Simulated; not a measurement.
**NaCoTe (element-swapped structure): how the settings move a relaxation**

How sensitive is a relaxation of NaCoTe (element-swapped structure) to its settings? A reference run comes first, then three runs with altered input.

Computed with an electronic-structure code (reference: DFT r2SCAN, plane waves, PAW, scalar-relativistic, no spin polarisation, unless a step's input says otherwise).

1 further run of the same task is left out (it didn't finish).

## 1. The structure to begin with

The structure is hexagonal, space group P6_3/mmc (No. 194). The conventional cell has a = 4.169 Å, b = 4.169 Å, c = 9.301 Å, α = 90.00°, β = 90.00°, γ = 120.00°. Co (site symmetry -6m2) has 3 Te at 2.41 Å as nearest neighbours. Around Na (site symmetry -3m) lie 6 Co at 3.35 Å and 6 Te at 3.35 Å. Around Te (site symmetry -6m2) lie 3 Co at 2.41 Å and 6 Na at 3.35 Å.

Structure file:

```cif
data_structure
_symmetry_space_group_name_H-M 'P6_3/mmc'
_symmetry_Int_Tables_number 194
_cell_length_a 4.1691
_cell_length_b 4.1691
_cell_length_c 9.3010
_cell_angle_alpha 90.000
_cell_angle_beta 90.000
_cell_angle_gamma 120.000
_cell_volume 140.01
loop_
_atom_site_label
_atom_site_type_symbol
_atom_site_symmetry_multiplicity
_atom_site_Wyckoff_symbol
_atom_site_fract_x
_atom_site_fract_y
_atom_site_fract_z
_atom_site_occupancy
Co1 Co 2 c 0.33333 0.66667 0.25000 1
Na1 Na 2 a 0.00000 0.00000 0.50000 1
Te1 Te 2 d 0.33333 0.66667 0.75000 1
```

## 2. Baseline

Input file input.yaml:

```yaml
crystal:
  lattice:
    - [2.084551, 3.610545, 0.0]
    - [-2.084551, 3.610545, 0.0]
    - [0.0, 0.0, 9.301023]
  atoms:
    - { symbol: Co, position: [0.3333, 0.3334, 0.75] }
    - { symbol: Co, position: [0.6666, 0.6667, 0.25] }
    - { symbol: Na, position: [0.0, 0.0, 0.0] }
    - { symbol: Na, position: [0.0, 0.0, 0.5] }
    - { symbol: Te, position: [0.3333, 0.3334, 0.25] }
    - { symbol: Te, position: [0.6666, 0.6667, 0.75] }
  symmetry: { tolerance: 0.0003 }
kpoints:
  mp_grid: { grid: [5, 5, 2], shift: [0, 0, 0] }
magnetization:
  spin_polarized: false
scf:
  occupations: { method: gaussian, width: 0.0373 }
hamiltonian:
  pseudopotentials: { kind: paw }
  xc: r2scan
basis:
  ecutwfc: 500
output:
  forces: true
  stress: true
  eigenvalues: true
relax:
  max_steps: 40
  cell: {}
```

On the command line:

```bash
$ dft run input.yaml --threads 1 --pin off --max-ram 2560MiB --backend cpu --events-out ev --progress --plain --runs-dir out
```

Output, cut to the lines that bear on the results:

```text
Warning: the atoms were moved onto the symmetric positions of the space group found under crystal.symmetry.tolerance 3.0e-4 (fractional; no operation is sought that the atoms, as they stand in a round, miss by more than twice it, and no atom is moved by as much as it), and the run uses [...]
Warning: RAYON_NUM_THREADS=1 ignored (pool sized by the plan → 1); use --threads N
[...]
Pseudopotentials: kind: paw
Pseudopotential: Co, paw, valence charge 17, recommended cutoff 500 eV (meta_gga), Co.paw
Pseudopotential: Na, paw, valence charge 9, recommended cutoff 500 eV (meta_gga), Na.paw
Pseudopotential: Te, paw, valence charge 16, recommended cutoff 500 eV (meta_gga), Te.paw
Functional definition: r2SCAN
[...]
Crystal: 6 atoms, lattice volume = 140.006 Å³
[...]
  P = ⅓ Tr σ = 0.0159 GPa (0.159 kbar)
--- Band table (eV; the first three rows and the last of 10) ---
[...]
--- Relaxed structure (3 steps of the walk, 3 accepted, 1 SCFs on fresh bases) ---
  F+E_penalty+E_count = -27230.07370339 eV   max|allowed force component| = 3.701e-17 eV/Å   (the final SCF, on the basis selected at the relaxed cell)
  cell:  # Å, volume = 137.4343 Å³
    - [2.084438040445129, 3.6103525912802743, 0.0]
    - [-2.084438040445129, 3.6103525912802743, 0.0]
    - [0.0, 0.0, 9.13117144234565]
  atoms:
    - { symbol: Co, position: [0.33333333333333337, 0.33333333333333337, 0.75] }
    - { symbol: Co, position: [0.6666666666666667, 0.6666666666666667, 0.25] }
    - { symbol: Na, position: [-3.392197547164022e-17, -1.0970770732837703e-17, -3.4511077336819755e-36] }
    - { symbol: Na, position: [-3.392197547164022e-17, -1.0970770732837703e-17, 0.5] }
    - { symbol: Te, position: [0.33333333333333337, 0.33333333333333337, 0.25] }
    - { symbol: Te, position: [0.6666666666666667, 0.6666666666666667, 0.75] }
```

Run time: 49 s. Hardware: 1 thread of Intel Xeon Platinum 8259CL at 2.50GHz (Skylake/Cascade Lake), shared host; peak memory 0.83 GiB.

(Part 1 of 3 ends here.)
